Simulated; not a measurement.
# RuRh: one candidate of a structure search, part 2 of 2

Where does this trial cell of RuRh go when cell and atoms are let free?

DFT PBE, scalar-relativistic, plane waves, PAW. Earlier steps stand in the parts before.

### 5 Final relaxation

The end of the coarse run is made exact in the group found at a tolerance of 0.06 Å and reduced to its primitive cell.

File input.yaml:

```yaml
crystal:
  lattice:
    - [1.6769010722, 0.9681592854, 3.2761624363]
    - [-1.6769010722, 0.9681592854, 3.2761624363]
    - [0.0, -1.9363185709, 3.2761624363]
  atoms:
    - { symbol: Ru, position: [0.0, 0.0, 0.0] }
    - { symbol: Rh, position: [0.5, 0.5, 0.5] }
basis:
  ecutwfc: 420
kpoints:
  mp_grid: { grid: [18, 18, 18] }
hamiltonian:
  xc: pbe
scf:
  occupations: { method: gaussian, width: 0.1 }
output:
  forces: true
  stress: true
  eigenvalues: true
relax:
  adjacent_minimum: "off"
  f_tol: 0.01
  max_steps: 80
  cell: { stress_tol: 0.05 }
```

On the command line:

```bash
dft run input.yaml --threads 1 --pin off --max-ram 2560MiB --backend cpu --events-out ev --progress --plain --runs-dir out
```

Output:

```text
Warning: RAYON_NUM_THREADS=1 ignored (pool sized by the plan → 1); use --threads N
Engine: dft, aarch64-unknown-linux-gnu
Pseudopotentials: kind: paw
Pseudopotential: Ru, paw, valence charge 16, recommended cutoff 420 eV (normal), Ru.paw
Pseudopotential: Rh, paw, valence charge 17, recommended cutoff 420 eV (normal), Rh.paw
Functional definition: PBE
  parameter kappa = 0.804
  parameter beta = 0.06672455060314922
  exchange = pbe_x(kappa = kappa, mu = beta*pi^2/3)
  correlation = pbe_c(beta = beta)
Crystal: 2 atoms, lattice volume = 31.913 Å³
Basis set: ecut = 420 eV, 623 PW (Γ), exchange–correlation on 54×54×54 points (8 copies of the dense FFT grid, shifted against one another)
Bands: 21, of which v1, the nominal top of the filled ones, is band 17 counted from 1 (16 counted from 0)
Symmetry: 12 space group operations
Space group: R-3m (ITA 166), of the structure as read, at distance tolerance 3.2e-5 Å
k-points: 580 of 5832
Non-local potential: Ru, projectors of the file, l = 0: 3, l = 1: 2, l = 2: 2, l = 3: 1
Non-local potential: Rh, projectors of the file, l = 0: 3, l = 1: 2, l = 2: 2, l = 3: 1
PAW form: soft (Blöchl's): semilocal exchange-correlation on the pseudo side does not see the compensation charge
PAW one-centre angular grid: Ru, 590 points (default); XC on 64 Gauss nodes
PAW one-centre angular grid: Rh, 590 points (default); XC on 64 Gauss nodes
Initial density: superposition of atomic densities (neutral atoms: chi_scale 0, normalization atom), corrected by the library's trained network
Initial wavefunctions: pseudopotential atomic-orbital guess
Functional: x = pbe(κ = 0.804, μ = 0.2195149727645171), c = pbe(β = 0.06672455060314922)
SCF iter   1: F=—  HF=-12279.473837 eV  |F-HF|=—  |Δ(HF+E_count)|=         —  Δρ=1.35e-2  dr2=3.72e-2  ethr=1.77e-3  ⟨swp⟩=4.9  Hψ=48184  notcnv=0
preconditioner: auto → Kerker (q_TF=auto, 2.744 Å⁻¹)  [metal: Δε(μ)=0.001 eV  Ē_g=6.409 eV  σ=0.100 eV  W_gap=0.00  n_scr=14 (ndim 8)  ℏωp=27.1 eV  f_vac=0.000  D(μ)=4.22/eV (n_scr^D=58)]
SCF iter   2: F=—  HF=-12279.470465 eV  |F-HF|=—  |Δ(HF+E_count)|=   3.37e-3  Δρ=6.04e-3  dr2=8.74e-3  ethr=1.13e-4  ⟨swp⟩=1.0  Hψ=16820  notcnv=0
SCF iter   3: F=—  HF=-12279.469375 eV  |F-HF|=—  |Δ(HF+E_count)|=   1.09e-3  Δρ=1.07e-3  dr2=1.71e-4  ethr=2.65e-5  ⟨swp⟩=1.0  Hψ=12073  notcnv=0
SCF iter   4: F=—  HF=-12279.469391 eV  |F-HF|=—  |Δ(HF+E_count)|=   1.61e-5  Δρ=1.90e-4  dr2=1.01e-5  ethr=5.19e-7  ⟨swp⟩=2.5  Hψ=20092  notcnv=0
SCF iter   5: F=—  HF=-12279.469389 eV  |F-HF|=—  |Δ(HF+E_count)|=   2.10e-6  Δρ=6.96e-5  dr2=9.05e-7  ethr=3.07e-8  ⟨swp⟩=1.6  Hψ=14589  notcnv=0
SCF iter   6: F=-12279.469389 eV  HF=-12279.469389 eV  |F-HF|=2.31e-8  |Δ(HF+E_count)|=  4.73e-10  Δρ=2.74e-5  dr2=8.26e-8  ethr=3.03e-10  ⟨swp⟩=5.4  Hψ=53236  notcnv=0
SCF 1 converged in 6 iterations: F = -12279.469389 eV  dr2 = 8.26e-8
relax step   1: F+E_penalty+E_count = -12279.46938885 eV  Δ(F+E_penalty+E_count) = +0.000e0 eV  max|allowed force component| = 4.207e-30 eV/Å  Δτ_max = 0.0000 Å  P = +0.063 GPa  Ω = 31.913 Å³  (6 SCF iters, dr2 threshold 1.00e-7 eV, accepted)
Crystal: 2 atoms, lattice volume = 32.051 Å³
Basis set: ecut = 420 eV, 617 PW (Γ), exchange–correlation on 54×54×54 points (8 copies of the dense FFT grid, shifted against one another)
Initial density: handed on by an earlier stage of this run
Initial wavefunctions: those handed on with the density
iter 1 solved again at ethr=1.62e-6 eV; its pass at ethr=3.10e-3 eV (dr2=5.35e-4 eV) is discarded
SCF iter   1: F=—  HF=-12279.474046 eV  |F-HF|=—  |Δ(HF+E_count)|=         —  Δρ=1.68e-3  dr2=5.57e-4  ethr=1.62e-6  ⟨swp⟩=2.0  Hψ=71732  notcnv=0
preconditioner: auto → Kerker (q_TF=auto, 2.742 Å⁻¹)  [metal: Δε(μ)=0.001 eV  Ē_g=6.402 eV  σ=0.100 eV  W_gap=0.00  n_scr=14 (ndim 8)  ℏωp=27.0 eV  f_vac=0.000  D(μ)=4.40/eV (n_scr^D=58)]
SCF iter   2: F=—  HF=-12279.473976 eV  |F-HF|=—  |Δ(HF+E_count)|=   7.06e-5  Δρ=1.00e-3  dr2=1.80e-4  ethr=1.62e-6  ⟨swp⟩=1.0  Hψ=12180  notcnv=0
SCF iter   3: F=—  HF=-12279.473958 eV  |F-HF|=—  |Δ(HF+E_count)|=   1.71e-5  Δρ=1.67e-4  dr2=3.58e-6  ethr=5.47e-7  ⟨swp⟩=2.1  Hψ=18674  notcnv=0
SCF iter   4: F=—  HF=-12279.473960 eV  |F-HF|=—  |Δ(HF+E_count)|=   1.22e-6  Δρ=3.40e-5  dr2=2.06e-7  ethr=1.09e-8  ⟨swp⟩=2.0  Hψ=20255  notcnv=0
iter 5 did not close the SCF: its close was put off for the readings that it lacked (scf_convergence_deferred on its scf_iter line)
SCF iter   5: F=-12279.473960 eV  HF=-12279.473960 eV  |F-HF|=2.39e-9  |Δ(HF+E_count)|=   4.13e-8  Δρ=1.10e-5  dr2=3.11e-8  ethr=6.24e-10  ⟨swp⟩=1.5  Hψ=15057  notcnv=0
SCF iter   6: F=-12279.473960 eV  HF=-12279.473960 eV  |F-HF|=1.82e-11  |Δ(HF+E_count)|=   5.96e-9  Δρ=3.66e-6  dr2=1.96e-9  ethr=9.42e-11  ⟨swp⟩=2.0  Hψ=37397  notcnv=0
SCF 2 converged in 6 iterations: F = -12279.473960 eV  dr2 = 1.96e-9
relax step   2: F+E_penalty+E_count = -12279.47395965 eV  Δ(F+E_penalty+E_count) = -4.571e-3 eV  max|allowed force component| = 1.683e-29 eV/Å  Δτ_max = 0.0000 Å  P = -0.441 GPa  Ω = 32.051 Å³  energy of the carried Pulay correction = -4.934e-5 eV  (6 SCF iters, dr2 threshold 2.00e-7 eV, accepted)
Crystal: 2 atoms, lattice volume = 32.075 Å³
Basis set: ecut = 420 eV, 605 PW (Γ), exchange–correlation on 54×54×54 points (8 copies of the dense FFT grid, shifted against one another)
iter 1 solved again at ethr=2.96e-6 eV; its pass at ethr=3.10e-3 eV (dr2=9.77e-4 eV) is discarded
SCF iter   1: F=—  HF=-12279.481612 eV  |F-HF|=—  |Δ(HF+E_count)|=         —  Δρ=2.05e-3  dr2=8.46e-4  ethr=2.96e-6  ⟨swp⟩=2.0  Hψ=72647  notcnv=0
preconditioner: auto → Kerker (q_TF=auto, 2.741 Å⁻¹)  [metal: Δε(μ)=0.001 eV  Ē_g=6.412 eV  σ=0.100 eV  W_gap=0.01  n_scr=14 (ndim 8)  ℏωp=27.0 eV  f_vac=0.000  D(μ)=4.47/eV (n_scr^D=64)]
SCF iter   2: F=—  HF=-12279.481512 eV  |F-HF|=—  |Δ(HF+E_count)|=   9.93e-5  Δρ=1.22e-3  dr2=2.63e-4  ethr=2.56e-6  ⟨swp⟩=1.0  Hψ=12180  notcnv=0
SCF iter   3: F=—  HF=-12279.481494 eV  |F-HF|=—  |Δ(HF+E_count)|=   1.82e-5  Δρ=2.10e-4  dr2=5.38e-6  ethr=7.97e-7  ⟨swp⟩=1.0  Hψ=12311  notcnv=0
SCF iter   4: F=—  HF=-12279.481496 eV  |F-HF|=—  |Δ(HF+E_count)|=   1.76e-6  Δρ=3.67e-5  dr2=1.90e-7  ethr=1.63e-8  ⟨swp⟩=2.6  Hψ=20570  notcnv=0
iter 5 did not close the SCF: its close was put off for the readings that it lacked (scf_convergence_deferred on its scf_iter line)
SCF iter   5: F=-12279.481496 eV  HF=-12279.481496 eV  |F-HF|=4.03e-9  |Δ(HF+E_count)|=   1.10e-7  Δρ=1.26e-5  dr2=3.35e-8  ethr=5.75e-10  ⟨swp⟩=2.4  Hψ=19709  notcnv=0
SCF iter   6: F=-12279.481496 eV  HF=-12279.481496 eV  |F-HF|=1.27e-11  |Δ(HF+E_count)|=   8.38e-9  Δρ=4.10e-6  dr2=2.27e-9  ethr=1.01e-10  ⟨swp⟩=2.0  Hψ=37702  notcnv=0
SCF 3 converged in 6 iterations: F = -12279.481496 eV  dr2 = 2.27e-9
relax step   3: F+E_penalty+E_count = -12279.48149611 eV  Δ(F+E_penalty+E_count) = -7.536e-3 eV  max|allowed force component| = 1.178e-28 eV/Å  Δτ_max = 0.0000 Å  P = -0.186 GPa  Ω = 32.075 Å³  energy of the carried Pulay correction = -3.451e-5 eV  (6 SCF iters, dr2 threshold 2.00e-7 eV, accepted)
[... from here on, the SCF cycles and remarks between the steps are left out ...]
relax step   4: F+E_penalty+E_count = -12279.50367301 eV  Δ(F+E_penalty+E_count) = -2.218e-2 eV  max|allowed force component| = 1.346e-28 eV/Å  Δτ_max = 0.0000 Å  P = +1.005 GPa  Ω = 32.006 Å³  energy of the carried Pulay correction = +8.282e-5 eV  (6 SCF iters, dr2 threshold 2.00e-7 eV, accepted)
relax step   5: F+E_penalty+E_count = -12279.50737542 eV  Δ(F+E_penalty+E_count) = -3.702e-3 eV  max|allowed force component| = 8.546e-30 eV/Å  Δτ_max = 0.0000 Å  P = -0.773 GPa  Ω = 32.289 Å³  energy of the carried Pulay correction = +3.057e-5 eV  (6 SCF iters, dr2 threshold 2.00e-7 eV, accepted)
relax step   6: F+E_penalty+E_count = -12279.50990225 eV  Δ(F+E_penalty+E_count) = -2.527e-3 eV  max|allowed force component| = 2.777e-28 eV/Å  Δτ_max = 0.0000 Å  P = +0.039 GPa  Ω = 32.175 Å³  energy of the carried Pulay correction = +6.136e-5 eV  (6 SCF iters, dr2 threshold 2.00e-7 eV, accepted)
relax step   7: F+E_penalty+E_count = -12279.50997296 eV  Δ(F+E_penalty+E_count) = -7.071e-5 eV  max|allowed force component| = 2.945e-29 eV/Å  Δτ_max = 0.0000 Å  P = -0.056 GPa  Ω = 32.191 Å³  energy of the carried Pulay correction = +4.624e-5 eV  (6 SCF iters, dr2 threshold 7.60e-8 eV, accepted)
relax step   8: F+E_penalty+E_count = -12279.50997924 eV  Δ(F+E_penalty+E_count) = -6.285e-6 eV  max|allowed force component| = 9.887e-29 eV/Å  Δτ_max = 0.0000 Å  P = +0.001 GPa  Ω = 32.182 Å³  energy of the carried Pulay correction = +5.092e-5 eV  (6 SCF iters, dr2 threshold 8.83e-9 eV, accepted)
relax step   9: F+E_penalty+E_count = -12279.51082252 eV  Δ(F+E_penalty+E_count) = -8.433e-4 eV  max|allowed force component| = 2.104e-29 eV/Å  Δτ_max = 0.0000 Å  P = +0.084 GPa  Ω = 32.182 Å³  stress off target by 1.39e-1 GPa  SCF on the basis re-selected at this cell (its energy is not comparable with the rows above)  (6 SCF iters)
relax step  10: F+E_penalty+E_count = -12279.51087996 eV  Δ(F+E_penalty+E_count) = -5.744e-5 eV  max|allowed force component| = 2.892e-29 eV/Å  Δτ_max = 0.0000 Å  P = +0.002 GPa  Ω = 32.196 Å³  energy of the carried Pulay correction = -6.814e-6 eV  (6 SCF iters, dr2 threshold 4.81e-8 eV, accepted)
iter 1 solved again at ethr=3.54e-8 eV; its pass at ethr=3.10e-3 eV (dr2=1.17e-5 eV) is discarded
SCF iter   1: F=—  HF=-12279.510884 eV  |F-HF|=—  |Δ(HF+E_count)|=         —  Δρ=9.94e-6  dr2=5.03e-9  ethr=3.54e-8  ⟨swp⟩=3.0  Hψ=85050  notcnv=0
preconditioner: auto → Kerker (q_TF=auto, 2.740 Å⁻¹)  [metal: Δε(μ)=0.001 eV  Ē_g=6.434 eV  σ=0.100 eV  W_gap=0.00  n_scr=14 (ndim 8)  ℏωp=27.0 eV  f_vac=0.000  D(μ)=4.32/eV (n_scr^D=58)]
SCF iter   2: F=—  HF=-12279.510885 eV  |F-HF|=—  |Δ(HF+E_count)|=   1.57e-6  Δρ=4.20e-6  dr2=7.25e-10  ethr=1.52e-11  ⟨swp⟩=2.6  Hψ=23285  notcnv=0
SCF iter   3: F=—  HF=-12279.510885 eV  |F-HF|=—  |Δ(HF+E_count)|=   1.29e-9  Δρ=1.08e-6  dr2=7.99e-11  ethr=2.20e-12  ⟨swp⟩=2.3  Hψ=19106  notcnv=0
iter 4 did not close the SCF: its close was put off for the readings that it lacked (scf_convergence_deferred on its scf_iter line)
SCF iter   4: F=-12279.510885 eV  HF=-12279.510885 eV  |F-HF|=3.64e-12  |Δ(HF+E_count)|=  1.18e-10  Δρ=1.90e-7  dr2=3.92e-12  ethr=1.00e-12  ⟨swp⟩=1.0  Hψ=12180  notcnv=0
iter 5 did not close the SCF: its close was put off for the readings that it lacked (scf_convergence_deferred on its scf_iter line)
SCF iter   5: F=-12279.510885 eV  HF=-12279.510885 eV  |F-HF|=0.00e0  |Δ(HF+E_count)|=    0.00e0  Δρ=6.39e-8  dr2=3.10e-13  ethr=1.00e-12  ⟨swp⟩=1.0  Hψ=12180  notcnv=0
iter 6 did not close the SCF: its close was put off for the readings that it lacked (scf_convergence_deferred on its scf_iter line)
SCF iter   6: F=-12279.510885 eV  HF=-12279.510885 eV  |F-HF|=3.64e-12  |Δ(HF+E_count)|=  1.82e-12  Δρ=1.55e-8  dr2=2.43e-14  ethr=1.00e-12  ⟨swp⟩=1.0  Hψ=12180  notcnv=0
iter 7 did not close the SCF: its close was put off for the readings that it lacked (scf_convergence_deferred on its scf_iter line)
SCF iter   7: F=-12279.510885 eV  HF=-12279.510885 eV  |F-HF|=0.00e0  |Δ(HF+E_count)|=  3.64e-12  Δρ=4.01e-9  dr2=3.15e-15  ethr=1.00e-12  ⟨swp⟩=1.0  Hψ=12180  notcnv=0
SCF iter   8: F=-12279.510885 eV  HF=-12279.510885 eV  |F-HF|=3.64e-12  |Δ(HF+E_count)|=  3.64e-12  Δρ=1.17e-9  dr2=2.78e-16  ethr=1.00e-12  ⟨swp⟩=2.0  Hψ=36138  notcnv=0
SCF 11 converged in 8 iterations: F = -12279.510885 eV  dr2 = 2.78e-16
relax step  11: F+E_penalty+E_count = -12279.51088518 eV  Δ(F+E_penalty+E_count) = -5.221e-6 eV  max|allowed force component| = 2.577e-29 eV/Å  Δτ_max = 0.0000 Å  P = +0.002 GPa  Ω = 32.196 Å³  stress off target by 1.91e-2 GPa  SCF on the basis re-selected at this cell (its energy is not comparable with the rows above)  (8 SCF iters)
basis re-selected at this cell: Δ(F+E_penalty+E_count) = -5.221e-6 eV, ΔP = -0.000 GPa vs the last step (what re-selecting the basis moved, of the pressure what is left beyond the Pulay correction that the steps carried, after the strain that the cell walked since its last selection, with what the two solves' SCF thresholds leave and, on support functions, any second-order correction that the steps lacked; it is no measure of the basis error at this ecutwfc). This SCF's stress stands 1.91e-2 GPa from its target on what of the cell is left free (relax.cell.stress_tol is 5.00e-2 GPa) and its largest allowed force component is 2.58e-29 eV/Å (relax.f_tol is 1.00e-2 eV/Å): within both
SCF converged after 8 iterations
Free energy (F): -12279.510885 eV
Harris-Foulkes:  -12279.510885 eV  (|F-HF|=3.64e-12)
Internal energy: -12279.489295 eV  (E = F + TS)
E sigma→0 (E₀):  -12279.500090 eV
Entropy (-TS):   -0.021591 eV (-10.795 meV/atom)
Fermi energy:    18.839760 eV
--- Per-component energies (eV) ---
  E_band       = -263.788888
  E_kinetic    = 1087.975032
  E_local      = -3361.215326  (includes V_loc(G=0)·N_el)
  E_nonlocal   = 702.687009
  E_hartree    = 1158.788730
  E_xc         = -410.341095
  E_vxc        = -514.893836  (∫ρ·V_xc dr)
  E_paw        = -7049.656114  (= ΣΔE_a)
  E_vpaw       = -495.919924  (= ΣTr[D̂ρ^β])
  E_aug_tail   = 0.000697  (compensation charges beyond the density's cutoff)
  E_ewald      = -4407.728228
  E_smearing   = -0.021591  (= −TS)
  E_closure    = -0.000000  (closes the sum)
  Σ components = -12279.510885   (vs F -12279.510885, Δ=0.00e0)
--- Forces (eV/Å), atoms counted from 1 ---
  atom   1  Ru     0.00000000    -0.00000000    -0.00000000
  atom   2  Rh     0.00000000     0.00000000     0.00000000
  max |Σ_I F_I| component: 4.94e-29 eV/Å
--- Stress (GPa, compression-positive) ---
        0.011872      -0.000000       0.000000
       -0.000000       0.011872       0.000000
        0.000000       0.000000      -0.019120
  P = ⅓ Tr σ = 0.0015 GPa (0.015 kbar)
--- Band table (eV; the first three rows and the last of 580) ---
  k-point 0: bands = ["-59.8716", "-53.6693", "-27.7922", "-27.7914", "-27.7914", "-23.6529", "-23.6526", "-23.6526", "11.8834", "13.5899", "13.5899", "14.2295", "14.2370", "14.2370", "19.9658", "19.9658", "19.9671", "21.8272", "21.8272", "28.4712", "31.0278"]
  k-point 1: bands = ["-59.8714", "-53.6693", "-27.7919", "-27.7915", "-27.7910", "-23.6550", "-23.6542", "-23.6539", "11.9532", "13.6291", "13.6291", "14.2404", "14.2700", "14.2765", "19.9154", "19.9284", "19.9295", "21.7055", "21.7058", "28.5610", "30.6623"]
  k-point 2: bands = ["-59.8711", "-53.6695", "-27.7921", "-27.7906", "-27.7899", "-23.6617", "-23.6579", "-23.6576", "12.1602", "13.7463", "13.7465", "14.2561", "14.3874", "14.3940", "19.7700", "19.8162", "19.8168", "21.3635", "21.3645", "28.7358", "29.7611"]
  k-point 579: bands = ["-59.8672", "-53.6708", "-27.7968", "-27.7782", "-27.7782", "-23.7298", "-23.6953", "-23.6953", "14.7304", "15.0108", "15.9694", "15.9694", "16.6426", "16.6426", "17.0227", "17.0227", "18.0021", "18.0021", "19.5806", "20.3548", "32.6662"]
--- Relaxed structure (9 steps of the walk, 9 accepted, 2 SCFs on fresh bases) ---
  F+E_penalty+E_count = -12279.51088518 eV   max|allowed force component| = 2.577e-29 eV/Å   (the final SCF, on the basis selected at the relaxed cell)
  cell:  # Å, volume = 32.1956 Å³
    - [1.7847857580594144, 1.0304465378465704, 2.9176503538427427]
    - [-1.7847857580594144, 1.0304465378465704, 2.9176503538427427]
    - [1.7968187338852074e-33, -2.0608930757376687, 2.917650353827016]
  atoms:
    - { symbol: Ru, position: [-1.011882497489904e-34, -1.008891597998771e-34, -1.0103870477182473e-34] }
    - { symbol: Rh, position: [0.5, 0.5, 0.5] }
```

Wall time 3.4 min (1 thread of Arm Neoverse V1, shared host); peak memory 0.61 GiB.

Relaxation path:

```csv
step,E - E(step 1) (eV/cell),largest force component (eV/Å),pressure (GPa),volume (Å³)
1,0.0000,0.0000,0.06,31.91
2,-0.0046,0.0000,-0.44,32.05
3,-0.0121,0.0000,-0.19,32.08
4,-0.0343,0.0000,1.00,32.01
5,-0.0380,0.0000,-0.77,32.29
6,-0.0405,0.0000,0.04,32.17
7,-0.0406,0.0000,-0.06,32.19
8,-0.0406,0.0000,0.00,32.18
9,-0.0414,0.0000,0.08,32.18
10,-0.0415,0.0000,0.00,32.20
11,-0.0415,0.0000,0.00,32.20
```

Step 1 is the start. Steps 9, 11 each repeat the geometry before them on a plane-wave basis chosen anew, so the energy can jump there without any move.

Lengths and angles in the start's conventional setting:

|  | before | after | change |
| --- | --- | --- | --- |
| a (Å) | 3.354 | 3.570 | +6.4 % |
| b (Å) | 3.354 | 3.570 | +6.4 % |
| c (Å) | 9.828 | 8.753 | -10.9 % |
| volume (Å³/atom) | 15.96 | 16.10 | +0.9 % |
| shortest distance (Å) | 2.536 | 2.525 | -0.4 % |
| space group (0.01 Å) | R-3m | Fm-3m | changed |

The run keeps the 12 symmetry operations of the start, so it could not have lowered the symmetry.

### 6 A further run, with the input changed

File input.yaml:

```yaml
crystal:
  lattice:
    - [1.7847857581, 1.0304465378, 2.9176503538]
    - [-1.7847857581, 1.0304465378, 2.9176503538]
    - [0.0, -2.0608930757, 2.9176503538]
  atoms:
    - { symbol: Ru, position: [0.0, 0.0, 0.0] }
    - { symbol: Rh, position: [0.5, 0.5, 0.5] }
basis:
  ecutwfc: 420
  ecutrho_ratio: 2
kpoints:
  mp_grid: { grid: [18, 18, 18] }
hamiltonian:
  xc: pbe
scf:
  occupations: { method: gaussian, width: 0.1 }
  max_iter: 80
output:
  forces: true
  eigenvalues: true
  stress: true
```

On the command line:

```bash
dft run input.yaml --threads 1 --pin off --max-ram 2560MiB --backend cpu --events-out ev --progress --plain --runs-dir out
```

Output (excerpt; [...] marks lines left out):

```text
Warning: basis.ecutrho_ratio = 2 (ecutrho = 840 eV) is below the records' recommended 1680 eV
settings of this run that can trade accuracy for cost: basis.ecutrho_ratio < 4. Do not mix this run's numbers with those of runs without the same settings; the input reference describes each key
Warning: RAYON_NUM_THREADS=1 ignored (pool sized by the plan → 1); use --threads N
[...]
Pseudopotentials: kind: paw
Pseudopotential: Ru, paw, valence charge 16, recommended cutoff 420 eV (normal), Ru.paw
Pseudopotential: Rh, paw, valence charge 17, recommended cutoff 420 eV (normal), Rh.paw
Functional definition: PBE
[...]
Crystal: 2 atoms, lattice volume = 32.196 Å³
Basis set: ecut = 420 eV, 609 PW (Γ), exchange–correlation on 40×40×40 points (8 copies of the dense FFT grid, shifted against one another)
Bands: 21, of which v1, the nominal top of the filled ones, is band 17 counted from 1 (16 counted from 0)
Symmetry: 12 space group operations
[...]
the search or the solves at the SCF's close seem to have found levels that the self-consistency loop had missed (the run counts 2). By its estimate they hold under 1e-12 electrons; where the run keeps them, the occupations were computed again with them
[...]
SCF converged after 6 iterations
Free energy (F): -12279.511422 eV
[...]
E sigma→0 (E₀):  -12279.500628 eV
Entropy (-TS):   -0.021590 eV (-10.795 meV/atom)
Fermi energy:    18.839626 eV
[...]
--- Forces (eV/Å), atoms counted from 1 ---
  atom   1  Ru     0.00000000     0.00000000    -0.00000000
  atom   2  Rh     0.00000000     0.00000000     0.00000000
[...]
--- Stress (GPa, compression-positive) ---
        0.019843      -0.000000       0.000000
       -0.000000       0.019843       0.000000
        0.000000       0.000000      -0.011230
  P = ⅓ Tr σ = 0.0095 GPa (0.095 kbar)
--- Band table (eV; the first three rows and the last of 580) ---
[... band rows left out ...]
[...]
settings of this run that can trade accuracy for cost: basis.ecutrho_ratio < 4. Do not mix this run's numbers with those of runs without the same settings; the input reference describes each key
```

Run time: 33 s. Hardware: 1 thread of Arm Neoverse V1, shared host; peak memory 0.62 GiB.

### 7 A look at that input

The program finished normally, with warnings (cutoff below recommended). Its log warns: «basis.ecutrho_ratio = 2 (ecutrho = 840 eV) is below the records' recommended 1680 eV»

Look at the input: basis.ecutrho_ratio is 2. What could go wrong: density grid too coarse. Here it did no harm, as the sound run's energy shows (within 1 meV an atom).

To undo it: delete basis.ecutrho_ratio (the default then holds).

```tsv
run	ending	energy change	pressure (GPa)	gap (eV)	force (eV/Å)	cycles	time
step 5	converged	0	0.0	0.00	0.00	-	3.4 min
altered	converged	-0.3 meV/atom	0.0	0.00	0.00	6	33 s
```

Changing the numerical grids leaves the energy as it was (-0.3 meV/atom).

### 8 Summary of results

The summary covers parts 1 to 2. Changes of volume or cell count from the first structure of part 1.

| quantity | value |
| --- | --- |
| symmetry at the end (tolerance 0.05 Å) | space group Fm-3m (No. 225) |
| conventional cell | a = 5.050 Å, b = 5.050 Å, c = 5.050 Å, α = 90.00°, β = 90.00°, γ = 90.00° |
| volume | 16.10 Å³/atom |
| energy over the elements | +1.04 eV/atom |
| gap on the mesh | none (metal) |

The symmetry goes from space group R-3m (No. 166) to space group Fm-3m (No. 225) (read at 0.05 Å; 0.001 Å gives R-3m (No. 166)), and the volume per atom shrinks by 1.9 % from the first guess. The formation energy is positive, so the separate elements lie lower. No finished test with a distortion of lower symmetry is shown, so the end may be a saddle point. Other magnetic orders were not searched.
